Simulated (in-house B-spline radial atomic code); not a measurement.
# Mc⁹⁺: excited configurations

Aim: the energies of several excited configurations of Mc⁹⁺ above a reference configuration, each from its own self-consistent run.

The numbers are computed with in-house B-spline radial atomic code version 1 (Dirac-Hartree-Fock, average of configuration, Fermi nucleus, basis-set limit), except any that are marked as measured or tabulated.

**1. What is computed**

```
element       : moscovium (Z = 115)
charge        : +9
electrons     : 106
configuration : [Rn] 5f14 6d5 7s1
Hamiltonian   : Dirac-Coulomb
nucleus       : Fermi, rms radius 6.104 fm
```

The outer shells:

[Rn] 5f14 6d5 7s1
```
[Rn] core
5f [↑↓][↑↓][↑↓][↑↓][↑↓][↑↓][↑↓]
6d [↑ ][↑ ][↑ ][↑ ][↑ ]
7s [↑ ]
```

The boxes draw the filling by Hund's rule, which heavy ions in jj coupling don't follow; these runs average over all states of the configuration.

The configuration is taken from the isoelectronic series, and need not be the lowest at this charge.

The run's settings:

```ini
Z = 115
electrons = 106.0
configuration = [Rn] 5f14 6d5 7s1
hamiltonian = dirac
method = hf
spin_polarised = False
nucleus = fermi
rms_radius = 6.103572572549927
mass_number = 290
atomic_mass = 290.196235
speed_of_light = 137.035999084
```

From the earlier run of the reference: total energy -50927.271142 hartree. Levels, eight at most:

| orbital | occupation | energy (eV) | <r> (bohr) |
| --- | --- | --- | --- |
| 6s1/2 | 2 | -323.53 | 0.8622 |
| 6p1/2 | 2 | -274.56 | 0.9049 |
| 5f5/2 | 6 | -260.92 | 0.6442 |
| 5f7/2 | 8 | -252.70 | 0.6585 |
| 6p3/2 | 4 | -210.11 | 1.092 |
| 6d3/2 | 2 | -149.39 | 1.257 |
| 6d5/2 | 3 | -143.16 | 1.314 |
| 7s1/2 | 1 | -126.89 | 1.694 |

**2. Run with [Rn] 5f13 6d5 7s1 8g1**

The settings differ from step 1 so:

```diff
@@ -2,3 +2,3 @@
 electrons = 106.0
-configuration = [Rn] 5f14 6d5 7s1
+configuration = [Rn] 5f13 6d5 7s1 8g1
 hamiltonian = dirac
```

Results of the run (chosen fields of its result record, rounded):

```text
status: converged
iterations: 10
energy [hartree]: {"total": -50918.9644033, "kinetic": 74985.2999522, "nuclear": -142553.554437, "coulomb": 17352.5391285, "exact_exchange": -703.249047211}
breit [hartree]: {"gaunt": 98.72469, "retardation": -9.878856, "frequency_dependence": -2.864948}
qed [hartree]: {"uehling": -38.01994, "wichmann_kroll": 2.432702}
recoil [hartree]: 0.04437428
orbitals [hartree, bohr; first row names the columns]:
  - ["name", "occ", "eps", "<r>"]
  - ["1s1/2", 2.0, -7613.5367, 0.0093173]
  - ["2s1/2", 2.0, -1581.4642, 0.038163]
  - ["2p1/2", 2.0, -1542.614, 0.029336]
  - ["2p3/2", 4.0, -1077.5738, 0.043264]
  - ["3s1/2", 2.0, -435.0609, 0.10166]
  - ["3p1/2", 2.0, -415.75453, 0.093689]
  - ["3p3/2", 4.0, -302.0404, 0.11843]
  - ["3d3/2", 4.0, -271.66022, 0.10091]
  - ["3d5/2", 6.0, -253.03374, 0.10752]
  - ["4s1/2", 2.0, -132.37979, 0.21832]
  - ["4p1/2", 2.0, -122.75662, 0.21355]
  - ["4p3/2", 4.0, -89.778781, 0.25753]
  - ["4d3/2", 4.0, -74.757918, 0.24878]
  - ["4d5/2", 6.0, -69.572066, 0.26034]
  - ["5s1/2", 2.0, -40.428463, 0.43188]
  - ["5p1/2", 2.0, -35.970475, 0.43776]
  - ["5p3/2", 4.0, -26.383411, 0.52077]
  - ["4f5/2", 6.0, -49.937662, 0.23963]
  - ["4f7/2", 8.0, -48.416774, 0.24499]
  - ["5d3/2", 4.0, -19.774615, 0.54734]
  - ["5d5/2", 6.0, -18.408642, 0.57126]
  - ["6s1/2", 2.0, -12.610813, 0.85451]
  - ["6p1/2", 2.0, -10.786316, 0.89497]
  - ["6p3/2", 4.0, -8.3373667, 1.074]
  - ["5f5/2", 5.5714, -10.42094, 0.63738]
  - ["5f7/2", 7.4286, -10.113657, 0.651]
  - ["6d3/2", 2.0, -6.0411995, 1.225]
  - ["6d5/2", 3.0, -5.7930091, 1.2786]
  - ["7s1/2", 1.0, -5.0794768, 1.647]
  - ["8g7/2", 0.44444, -0.94629039, 6.8171]
  - ["8g9/2", 0.55556, -0.94457331, 6.8298]
sum_r [bohr^k]: {"-1": 1240.777, "1": 50.46706, "2": 88.16576}
energy_minus_base [hartree]: 8.30673857
```

Wall time 2.4 s (1 thread, shared host).

energy_minus_base is the energy less that of the reference run.

**3. [Rn] 5f13 6d5 7s1 11p1**

The settings differ from step 2 so:

```diff
@@ -2,3 +2,3 @@
 electrons = 106.0
-configuration = [Rn] 5f13 6d5 7s1 8g1
+configuration = [Rn] 5f13 6d5 7s1 11p1
 hamiltonian = dirac
```

From the record:

```text
status: converged
iterations: 9
energy [hartree]: {"total": -50918.8502278, "kinetic": 74985.3525717, "nuclear": -142546.835822, "coulomb": 17345.8669295, "exact_exchange": -703.233907205}
breit [hartree]: {"gaunt": 98.72611, "retardation": -9.879058, "frequency_dependence": -2.865004}
qed [hartree]: {"uehling": -38.02002, "wichmann_kroll": 2.432708}
recoil [hartree]: 0.04437418
orbitals [hartree, bohr; first row names the columns]:
  - ["name", "occ", "eps", "<r>"]
  - ["1s1/2", 2.0, -7613.5959, 0.0093173]
  - ["2s1/2", 2.0, -1581.525, 0.038163]
  - ["2p1/2", 2.0, -1542.6745, 0.029336]
  - ["2p3/2", 4.0, -1077.6349, 0.043264]
  - ["3s1/2", 2.0, -435.12404, 0.10166]
  - ["3p1/2", 2.0, -415.81743, 0.093689]
  - ["3p3/2", 4.0, -302.1041, 0.11843]
  - ["3d3/2", 4.0, -271.72332, 0.10091]
  - ["3d5/2", 6.0, -253.09705, 0.10752]
  - ["4s1/2", 2.0, -132.44605, 0.21832]
  - ["4p1/2", 2.0, -122.82275, 0.21355]
  - ["4p3/2", 4.0, -89.84554, 0.25753]
  - ["4d3/2", 4.0, -74.824346, 0.24878]
  - ["4d5/2", 6.0, -69.638637, 0.26034]
  - ["5s1/2", 2.0, -40.495752, 0.43186]
  - ["5p1/2", 2.0, -36.037557, 0.43774]
  - ["5p3/2", 4.0, -26.449449, 0.52073]
  - ["4f5/2", 6.0, -50.003739, 0.23963]
  - ["4f7/2", 8.0, -48.482934, 0.24499]
  - ["5d3/2", 4.0, -19.839845, 0.54728]
  - ["5d5/2", 6.0, -18.473495, 0.57118]
  - ["6s1/2", 2.0, -12.671516, 0.85423]
  - ["6p1/2", 2.0, -10.846082, 0.8946]
  - ["6p3/2", 4.0, -8.3942152, 1.0734]
  - ["5f5/2", 5.5714, -10.484063, 0.63717]
  - ["5f7/2", 7.4286, -10.176563, 0.65077]
  - ["6d3/2", 2.0, -6.0956615, 1.2239]
  - ["6d5/2", 3.0, -5.8467545, 1.2773]
  - ["7s1/2", 1.0, -5.1293545, 1.6449]
  - ["11p1/2", 0.33333, -0.86749791, 8.5985]
  - ["11p3/2", 0.66667, -0.81256762, 9.1829]
sum_r [bohr^k]: {"-1": 1240.719, "1": 52.61552, "2": 124.4896}
energy_minus_base [hartree]: 8.42091403
```

It took 2.1 s on 1 thread, shared host.

**4. [Xe] 4f14 5d10 5f14 6s2 6p5 6d5 7s1 7p1**

The settings differ from step 3 so:

```diff
@@ -2,3 +2,3 @@
 electrons = 106.0
-configuration = [Rn] 5f13 6d5 7s1 11p1
+configuration = [Xe] 4f14 5d10 5f14 6s2 6p5 6d5 7s1 7p1
 hamiltonian = dirac
```

From the record:

```text
status: converged
iterations: 9
energy [hartree]: {"total": -50922.5827088, "kinetic": 74984.1560201, "nuclear": -142616.02373, "coulomb": 17413.3425521, "exact_exchange": -704.057551262}
breit [hartree]: {"gaunt": 98.70116, "retardation": -9.875599, "frequency_dependence": -2.863466}
qed [hartree]: {"uehling": -38.01761, "wichmann_kroll": 2.432533}
recoil [hartree]: 0.04438199
orbitals [hartree, bohr; first row names the columns]:
  - ["name", "occ", "eps", "<r>"]
  - ["1s1/2", 2.0, -7612.9695, 0.0093173]
  - ["2s1/2", 2.0, -1580.8479, 0.038162]
  - ["2p1/2", 2.0, -1542.0078, 0.029335]
  - ["2p3/2", 4.0, -1076.9497, 0.043263]
  - ["3s1/2", 2.0, -434.40266, 0.10166]
  - ["3p1/2", 2.0, -415.09859, 0.093689]
  - ["3p3/2", 4.0, -301.38293, 0.11843]
  - ["3d3/2", 4.0, -271.0073, 0.10091]
  - ["3d5/2", 6.0, -252.37903, 0.10752]
  - ["4s1/2", 2.0, -131.73676, 0.21835]
  - ["4p1/2", 2.0, -122.11258, 0.21358]
  - ["4p3/2", 4.0, -89.144526, 0.25758]
  - ["4d3/2", 4.0, -74.124963, 0.24883]
  - ["4d5/2", 6.0, -68.941316, 0.2604]
  - ["5s1/2", 2.0, -39.831535, 0.43236]
  - ["5p1/2", 2.0, -35.379361, 0.43864]
  - ["5p3/2", 4.0, -25.827957, 0.52252]
  - ["4f5/2", 6.0, -49.306117, 0.23946]
  - ["4f7/2", 8.0, -47.78612, 0.24481]
  - ["5d3/2", 4.0, -19.247737, 0.54871]
  - ["5d5/2", 6.0, -17.893264, 0.573]
  - ["5f5/2", 6.0, -9.9002007, 0.64194]
  - ["5f7/2", 8.0, -9.5990896, 0.656]
  - ["6s1/2", 2.0, -12.11053, 0.85753]
  - ["6p1/2", 1.6667, -10.347152, 0.89932]
  - ["6p3/2", 3.3333, -7.9530837, 1.0815]
  - ["6d3/2", 2.0, -5.6713003, 1.2437]
  - ["6d5/2", 3.0, -5.4254645, 1.2982]
  - ["7s1/2", 1.0, -4.8082065, 1.6755]
  - ["7p1/2", 0.33333, -4.1895101, 1.8103]
  - ["7p3/2", 0.66667, -3.5732296, 2.1055]
sum_r [bohr^k]: {"-1": 1241.32, "1": 45.53496, "2": 39.06904}
energy_minus_base [hartree]: 4.68843312
```

Run time: 2 s. Hardware: 1 thread, shared host.

**5. Configuration [Rn] 5f14 6d4 7s1 8s1**

The settings differ from step 4 so:

```diff
@@ -2,3 +2,3 @@
 electrons = 106.0
-configuration = [Xe] 4f14 5d10 5f14 6s2 6p5 6d5 7s1 7p1
+configuration = [Rn] 5f14 6d4 7s1 8s1
 hamiltonian = dirac
```

From the record:

```text
status: converged
iterations: 13
energy [hartree]: {"total": -50924.6139369, "kinetic": 74990.0002012, "nuclear": -142621.866929, "coulomb": 17412.0920728, "exact_exchange": -704.839281384}
breit [hartree]: {"gaunt": 98.7158, "retardation": -9.877269, "frequency_dependence": -2.864197}
qed [hartree]: {"uehling": -38.02041, "wichmann_kroll": 2.432722}
recoil [hartree]: 0.04437159
orbitals [hartree, bohr; first row names the columns]:
  - ["name", "occ", "eps", "<r>"]
  - ["1s1/2", 2.0, -7612.9436, 0.0093173]
  - ["2s1/2", 2.0, -1580.8512, 0.038162]
  - ["2p1/2", 2.0, -1542.0066, 0.029335]
  - ["2p3/2", 4.0, -1076.9552, 0.043263]
  - ["3s1/2", 2.0, -434.41509, 0.10166]
  - ["3p1/2", 2.0, -415.11101, 0.093688]
  - ["3p3/2", 4.0, -301.39495, 0.11843]
  - ["3d3/2", 4.0, -271.01769, 0.10091]
  - ["3d5/2", 6.0, -252.38949, 0.10752]
  - ["4s1/2", 2.0, -131.75001, 0.21834]
  - ["4p1/2", 2.0, -122.12548, 0.21357]
  - ["4p3/2", 4.0, -89.15764, 0.25757]
  - ["4d3/2", 4.0, -74.13449, 0.24884]
  - ["4d5/2", 6.0, -68.950728, 0.26041]
  - ["5s1/2", 2.0, -39.848862, 0.43233]
  - ["5p1/2", 2.0, -35.395536, 0.43835]
  - ["5p3/2", 4.0, -25.846358, 0.52202]
  - ["4f5/2", 6.0, -49.316254, 0.23946]
  - ["4f7/2", 8.0, -47.796092, 0.24481]
  - ["5d3/2", 4.0, -19.263544, 0.54928]
  - ["5d5/2", 6.0, -17.907736, 0.57352]
  - ["6s1/2", 2.0, -12.206475, 0.85957]
  - ["6p1/2", 2.0, -10.388658, 0.90103]
  - ["6p3/2", 4.0, -7.9894753, 1.0842]
  - ["5f5/2", 6.0, -9.9225241, 0.64297]
  - ["5f7/2", 8.0, -9.6201155, 0.65713]
  - ["6d3/2", 1.6, -5.7535386, 1.2418]
  - ["6d5/2", 2.4, -5.517857, 1.2961]
  - ["7s1/2", 1.0, -4.6074048, 1.5524]
  - ["8s1/2", 1.0, -2.9325199, 3.0024]
sum_r [bohr^k]: {"-1": 1241.371, "1": 46.18005, "2": 43.14573}
energy_minus_base [hartree]: 2.65720502
```

Run time: 2.2 s. Hardware: 1 thread, shared host.

**6. Run with [Xe] 4f14 5d9 5f14 6s2 6p6 6d5 7s1 9g1**

The settings differ from step 5 so:

```diff
@@ -2,3 +2,3 @@
 electrons = 106.0
-configuration = [Rn] 5f14 6d4 7s1 8s1
+configuration = [Xe] 4f14 5d9 5f14 6s2 6p6 6d5 7s1 9g1
 hamiltonian = dirac
```

From the record:

```text
status: converged
iterations: 10
energy [hartree]: {"total": -50910.1012423, "kinetic": 74975.4798507, "nuclear": -142519.732155, "coulomb": 17336.3814615, "exact_exchange": -702.230398986}
breit [hartree]: {"gaunt": 98.69327, "retardation": -9.873775, "frequency_dependence": -2.864642}
qed [hartree]: {"uehling": -38.0209, "wichmann_kroll": 2.432763}
recoil [hartree]: 0.04439
orbitals [hartree, bohr; first row names the columns]:
  - ["name", "occ", "eps", "<r>"]
  - ["1s1/2", 2.0, -7613.8381, 0.0093173]
  - ["2s1/2", 2.0, -1581.7403, 0.038162]
  - ["2p1/2", 2.0, -1542.8996, 0.029335]
  - ["2p3/2", 4.0, -1077.8399, 0.043263]
  - ["3s1/2", 2.0, -435.25462, 0.10165]
  - ["3p1/2", 2.0, -415.95578, 0.093684]
  - ["3p3/2", 4.0, -302.22725, 0.11842]
  - ["3d3/2", 4.0, -271.85751, 0.10091]
  - ["3d5/2", 6.0, -253.22585, 0.10752]
  - ["4s1/2", 2.0, -132.54403, 0.21832]
  - ["4p1/2", 2.0, -122.91936, 0.21355]
  - ["4p3/2", 4.0, -89.942329, 0.25751]
  - ["4d3/2", 4.0, -74.915103, 0.249]
  - ["4d5/2", 6.0, -69.728573, 0.2606]
  - ["5s1/2", 2.0, -40.537613, 0.43156]
  - ["5p1/2", 2.0, -36.064017, 0.43737]
  - ["5p3/2", 4.0, -26.454821, 0.52036]
  - ["4f5/2", 6.0, -50.1062, 0.23933]
  - ["4f7/2", 8.0, -48.585015, 0.24468]
  - ["5d3/2", 3.6, -19.911733, 0.5462]
  - ["5d5/2", 5.4, -18.544596, 0.5699]
  - ["5f5/2", 6.0, -10.491253, 0.63658]
  - ["5f7/2", 8.0, -10.181521, 0.65013]
  - ["6s1/2", 2.0, -12.679898, 0.85356]
  - ["6p1/2", 2.0, -10.853398, 0.89383]
  - ["6p3/2", 4.0, -8.396072, 1.0725]
  - ["6d3/2", 2.0, -6.0934719, 1.2234]
  - ["6d5/2", 3.0, -5.8438221, 1.277]
  - ["7s1/2", 1.0, -5.1257936, 1.6448]
  - ["9g7/2", 0.44444, -0.73472442, 9.1259]
  - ["9g9/2", 0.55556, -0.73357993, 9.1401]
sum_r [bohr^k]: {"-1": 1240.483, "1": 52.81094, "2": 129.7461}
energy_minus_base [hartree]: 17.1698996
```

Run time: 2.4 s. Hardware: 1 thread, shared host.

**7. Configuration [Xe] 4f14 5d9 5f14 6s2 6p6 6d5 7s1 11f1**

The settings differ from step 6 so:

```diff
@@ -2,3 +2,3 @@
 electrons = 106.0
-configuration = [Xe] 4f14 5d9 5f14 6s2 6p6 6d5 7s1 9g1
+configuration = [Xe] 4f14 5d9 5f14 6s2 6p6 6d5 7s1 11f1
 hamiltonian = dirac
```

From the record:

```text
status: converged
iterations: 10
energy [hartree]: {"total": -50909.9736286, "kinetic": 74975.3899079, "nuclear": -142515.012066, "coulomb": 17331.8705657, "exact_exchange": -702.22203611}
breit [hartree]: {"gaunt": 98.69377, "retardation": -9.873847, "frequency_dependence": -2.86465}
qed [hartree]: {"uehling": -38.02092, "wichmann_kroll": 2.432764}
recoil [hartree]: 0.04438999
orbitals [hartree, bohr; first row names the columns]:
  - ["name", "occ", "eps", "<r>"]
  - ["1s1/2", 2.0, -7613.8793, 0.0093173]
  - ["2s1/2", 2.0, -1581.7818, 0.038162]
  - ["2p1/2", 2.0, -1542.9411, 0.029335]
  - ["2p3/2", 4.0, -1077.8814, 0.043263]
  - ["3s1/2", 2.0, -435.29704, 0.10165]
  - ["3p1/2", 2.0, -415.99806, 0.093684]
  - ["3p3/2", 4.0, -302.27, 0.11842]
  - ["3d3/2", 4.0, -271.89995, 0.10091]
  - ["3d5/2", 6.0, -253.26842, 0.10752]
  - ["4s1/2", 2.0, -132.58846, 0.21832]
  - ["4p1/2", 2.0, -122.9637, 0.21355]
  - ["4p3/2", 4.0, -89.987114, 0.25751]
  - ["4d3/2", 4.0, -74.959724, 0.24901]
  - ["4d5/2", 6.0, -69.773293, 0.2606]
  - ["5s1/2", 2.0, -40.582793, 0.43155]
  - ["5p1/2", 2.0, -36.109098, 0.43736]
  - ["5p3/2", 4.0, -26.499277, 0.52034]
  - ["4f5/2", 6.0, -50.150605, 0.23933]
  - ["4f7/2", 8.0, -48.629479, 0.24468]
  - ["5d3/2", 3.6, -19.955793, 0.54616]
  - ["5d5/2", 5.4, -18.588429, 0.56986]
  - ["5f5/2", 6.0, -10.534117, 0.63646]
  - ["5f7/2", 8.0, -10.224258, 0.65]
  - ["6s1/2", 2.0, -12.721032, 0.85342]
  - ["6p1/2", 2.0, -10.894086, 0.89365]
  - ["6p3/2", 4.0, -8.4352261, 1.0721]
  - ["6d3/2", 2.0, -6.131481, 1.2227]
  - ["6d5/2", 3.0, -5.8814432, 1.2762]
  - ["7s1/2", 1.0, -5.1608638, 1.6438]
  - ["11f5/2", 0.42857, -0.60776271, 11.79]
  - ["11f7/2", 0.57143, -0.60532078, 11.841]
sum_r [bohr^k]: {"-1": 1240.442, "1": 55.48736, "2": 190.9649}
energy_minus_base [hartree]: 17.2975132
```

Wall time 2.4 s (1 thread, shared host).

Radial density 4πr²n(r) and radial functions P(r) = rR(r):

| r (bohr) | 4πr²n | 6d5/2 | 7s1/2 | 11f7/2 |
| --- | --- | --- | --- | --- |
| 0.00186 | 146.5 | 0.0001 | 0.1117 | 0.0000 |
| 0.00315 | 196.2 | 0.0006 | 0.1144 | 0.0000 |
| 0.00534 | 216.7 | 0.0024 | 0.0864 | 0.0000 |
| 0.00905 | 191.9 | 0.0095 | 0.0089 | 0.0000 |
| 0.0153 | 182.1 | 0.0340 | -0.1067 | 0.0003 |
| 0.0259 | 230.7 | 0.1038 | -0.1571 | 0.0015 |
| 0.0439 | 202.9 | 0.2358 | 0.0195 | 0.0076 |
| 0.0744 | 230.8 | 0.2873 | 0.2232 | 0.0283 |
| 0.126 | 182.0 | -0.0764 | -0.1274 | 0.0645 |
| 0.213 | 187.5 | -0.3887 | -0.1593 | 0.0521 |
| 0.362 | 80.83 | 0.3771 | 0.4063 | -0.0684 |
| 0.612 | 63.26 | 0.2411 | -0.4929 | -0.0705 |
| 1.04 | 22.07 | -1.0006 | 0.1646 | 0.1409 |
| 1.76 | 3.538 | -0.6391 | 0.9430 | -0.0081 |
| 2.97 | 0.04993 | -0.0562 | 0.1771 | -0.0707 |
| 5.04 | 0.001422 | -0.0002 | 0.0016 | -0.0319 |
| 8.53 | 0.07984 | 0.0000 | 0.0000 | 0.2805 |
| 14.4 | 0.1536 | 0.0000 | 0.0000 | -0.3931 |
| 24.5 | 1.037e-05 | 0.0000 | 0.0000 | -0.0033 |
| 41.4 | 3.327e-12 | 0.0000 | 0.0000 | 0.0000 |

On the record's full grid the radial density has clear maxima near r = 0.0053, 0.026, 0.097, 0.21, 8.5, 14 bohr.

**8. Energies above the reference**

| net move | configuration | energy above the reference (eV) | largest <r> (bohr) |
| --- | --- | --- | --- |
| 6d → 8s | [Rn] 5f14 6d4 7s1 8s1 | 72.306 | 3.00 |
| 6p → 7p | [Xe] 4f14 5d10 5f14 6s2 6p5 6d5 7s1 7p1 | 127.58 | 2.11 |
| 5f → 8g | [Rn] 5f13 6d5 7s1 8g1 | 226.04 | 6.83 |
| 5f → 11p | [Rn] 5f13 6d5 7s1 11p1 | 229.14 | 9.18 |
| 5d → 9g | [Xe] 4f14 5d9 5f14 6s2 6p6 6d5 7s1 9g1 | 467.22 | 9.14 |
| 5d → 11f | [Xe] 4f14 5d9 5f14 6s2 6p6 6d5 7s1 11f1 | 470.69 | 11.8 |

Quantum defects of the promoted electron, δ = n − ζ/√(−2ε) with ζ = 10 and ε its orbital energy in hartree:

| promotion | δ |
| --- | --- |
| 6d → 8s | 3.871 |
| 5f → 8g | 0.727 |
| 5f → 11p | 3.243 |
| 5d → 9g | 0.747 |
| 5d → 11f | 1.919 |

**Reading.** The lowest of them is 6d → 8s at 72.306 eV and the highest 5d → 11f at 470.69 eV. 4 of them lie more than 2 % above the ionisation threshold that Koopmans' theorem gives (126.89 eV), where such states can decay by emitting an electron. Two partly filled shells share a symmetry and can mix in the average, which may lower the energy, for: 6d → 8s; 6p → 7p; 5d → 9g; 5d → 11f. These are averages over configurations, without correlation, not spectroscopic levels.
